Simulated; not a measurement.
# PbO (Litharge): the cost of one run

Program: an electronic-structure code, driven from Python. Level of theory: DFT LDA, plane waves, PAW. These are calculated values, not measurements.

The COD entry's cell or inner coordinates are ideal or old and differ from later refinements, so a difference from it is no clean test against experiment.

### 1 Starting point

PbO P4/nmm: The structure is tetragonal, space group P4/nmm (No. 129). The conventional cell has a = 3.990 Å, b = 3.990 Å, c = 5.010 Å, α = 90.00°, β = 90.00°, γ = 90.00°. Pb (site symmetry 4mm) is surrounded by 4 O at 2.33 Å. Around O (site symmetry -4m2) lie 4 Pb at 2.33 Å.

PbO2 Fm-3m: Symmetry: Fm-3m, No. 225, cubic system. The conventional cell has a = 5.140 Å, b = 5.140 Å, c = 5.140 Å, α = 90.00°, β = 90.00°, γ = 90.00°. Around Pb (site symmetry m-3m) lie 8 O at 2.23 Å. Around O (site symmetry -43m) lie 4 Pb at 2.23 Å.

Pb2O Pn-3m: It takes space group Pn-3m (No. 224, cubic). Conventional cell: a = 5.380 Å, b = 5.380 Å, c = 5.380 Å, α = 90.00°, β = 90.00°, γ = 90.00°. Around Pb (site symmetry -3m) lie 2 O at 2.33 Å. O (site symmetry -43m) has 4 Pb at 2.33 Å as nearest neighbours.

PbO2 P4_2/mnm: It takes space group P4_2/mnm (No. 136, tetragonal). The conventional cell has a = 4.958 Å, b = 4.958 Å, c = 3.388 Å, α = 90.00°, β = 90.00°, γ = 90.00°. Pb (site symmetry mmm) has 6 O at 2.15 to 2.17 Å as nearest neighbours. O (site symmetry m2m) is surrounded by 3 Pb at 2.15 to 2.17 Å.

Pb Fm-3m: Symmetry: Fm-3m, No. 225, cubic system. The conventional cell has a = 4.950 Å, b = 4.950 Å, c = 4.950 Å, α = 90.00°, β = 90.00°, γ = 90.00°. Pb (site symmetry m-3m) has 12 Pb at 3.50 Å as nearest neighbours.

O in a box: The structure is orthorhombic, space group Pmmm (No. 47). The conventional cell has a = 9.000 Å, b = 9.500 Å, c = 10.000 Å, α = 90.00°, β = 90.00°, γ = 90.00°. Around O (site symmetry mm2) lie 1 O at 1.23 Å.

No structure file is read: the coordinates are typed or built in the script.

### 2 The script

pbo.py reads:

```python
"""Stability of Pb-O compounds against each other, after relaxing atoms and volume at fixed cell shape."""

from collections import Counter
import csv
import warnings

import dft as az
from pymatgen.analysis.phase_diagram import PDEntry, PhaseDiagram
from pymatgen.core import Composition

PHASES = {
    "PbO P4/nmm": (
        [(3.99, 0.0, 0.0), (0.0, 3.99, 0.0), (0.0, 0.0, 5.01)],
        [
            ("Pb", (0.0, 0.5, 0.24)),
            ("Pb", (0.5, 0.0, 0.76)),
            ("O", (0.0, 0.0, 0.0)),
            ("O", (0.5, 0.5, 0.0)),
        ],
    ),
    "PbO2 Fm-3m": (
        [(0.0, 2.57, 2.57), (2.57, 0.0, 2.57), (2.57, 2.57, 0.0)],
        [
            ("Pb", (0.0, 0.0, 0.0)),
            ("O", (0.25, 0.25, 0.25)),
            ("O", (0.75, 0.75, 0.75)),
        ],
    ),
    "Pb2O Pn-3m": (
        [(5.38, 0.0, 0.0), (0.0, 5.38, 0.0), (0.0, 0.0, 5.38)],
        [
            ("Pb", (0.25, 0.25, 0.25)),
            ("Pb", (0.75, 0.75, 0.25)),
            ("Pb", (0.25, 0.75, 0.75)),
            ("Pb", (0.75, 0.25, 0.75)),
            ("O", (0.0, 0.0, 0.0)),
            ("O", (0.5, 0.5, 0.5)),
        ],
    ),
    "PbO2 P4_2/mnm": (
        [(4.9577, 0.0, 0.0), (0.0, 4.9577, 0.0), (0.0, 0.0, 3.3879)],
        [
            ("Pb", (0.0, 0.0, 0.0)),
            ("Pb", (0.5, 0.5, 0.5)),
            ("O", (0.3072, 0.3072, 0.0)),
            ("O", (0.1928, 0.8072, 0.5)),
            ("O", (0.6928, 0.6928, 0.0)),
            ("O", (0.8072, 0.1928, 0.5)),
        ],
    ),
    "Pb": (
        [(0.0, 2.47502, 2.47502), (2.47502, 0.0, 2.47502), (2.47502, 2.47502, 0.0)],
        [
            ("Pb", (0.0, 0.0, 0.0)),
        ],
    ),
    "O2": (
        [(9.0, 0.0, 0.0), (0.0, 9.5, 0.0), (0.0, 0.0, 10.0)],
        [
            ("O", (0.5, 0.5, 0.4385)),
            ("O", (0.5, 0.5, 0.5615)),
        ],
    ),
}


def build(vectors, sites):
    crystal = az.Crystal(lattice=az.Lattice.of(vectors))
    for symbol, position in sites:
        crystal = crystal.atom(symbol, position)
    return crystal

POLARISED = {"O2"}

GASES = {"O2"}


def solve(name, crystal):
    calc = (
        crystal.calculation()
        .basis(470, density_ratio=6)
        .scf(max_iterations=80)
        .functional(az.Functional.LDA)
        .initial_density(normalization="atom")
        .kpoints(spacing=0.3)
        .occupations("gaussian", width=0.02)
    )
    if name in POLARISED:
        calc = calc.spin("collinear")
    if name in GASES:
        return calc.kpoints(1, 1, 1).relax(force_tolerance=0.01).run(threads=1, pin="off")
    calc = calc.relax(force_tolerance=0.01, fix_cell=["shape"])
    return calc.run(threads=1, pin="off")


def counts(outcome):
    return Counter(site.symbol for site in outcome.lattice.sites)


def main() -> None:
    warnings.simplefilter("ignore", az.DeckWarning)

    phases = {name: build(*cell) for name, cell in PHASES.items()}
    phases["O2"] = phases["O2"].moments(O=1.0)

    done = {name: solve(name, crystal) for name, crystal in phases.items()}

    entries = [PDEntry(Composition(dict(counts(o))), o.report["energy_sigma0_ev"], name=name) for name, o in done.items()]
    diagram = PhaseDiagram(entries)
    rows = [(e.name, e.composition.get_atomic_fraction("O"), diagram.get_form_energy_per_atom(e), diagram.get_e_above_hull(e)) for e in entries]
    rows.sort(key=lambda row: row[1])
    with open("hull.csv", "w", newline="") as handle:
        writer = csv.writer(handle)
        writer.writerow(["phase", "x(O)", "E_form (eV/atom)", "above hull (eV/atom)"])
        writer.writerows([round(v, 4) if isinstance(v, float) else v for v in row] for row in rows)
    print(open("hull.csv").read())
    print("on the hull of these phases:", ", ".join(row[0] for row in rows if row[3] < 1e-6))


if __name__ == "__main__":
    main()
```

### 3 The calls as engine input

The package turns the script's settings into the engine's input (first run):

```yaml
crystal:
  lattice:
    - [3.99, 0.0, 0.0]
    - [0.0, 3.99, 0.0]
    - [0.0, 0.0, 5.01]
  atoms:
    - { symbol: Pb, position: [0.0, 0.5, 0.24] }
    - { symbol: Pb, position: [0.5, 0.0, 0.76] }
    - { symbol: O, position: [0.0, 0.0, 0.0] }
    - { symbol: O, position: [0.5, 0.5, 0.0] }
basis:
  ecutwfc: 470.0
  ecutrho_ratio: 6
kpoints:
  mp_grid:
    kspacing: 0.3
hamiltonian:
  xc: lda
scf:
  max_iter: 80
  occupations:
    method: gaussian
    width: 0.02
  initial_density:
    normalization: atom
relax:
  f_tol: 0.01
  cell:
    fix: [shape]
```

### 4 Running it

Run with:

```console
$ python pbo.py
```

Q: Estimate wall time and peak memory on 1 thread of Arm Neoverse V1, shared host.

About 96 s, with a peak of 1 GiB.
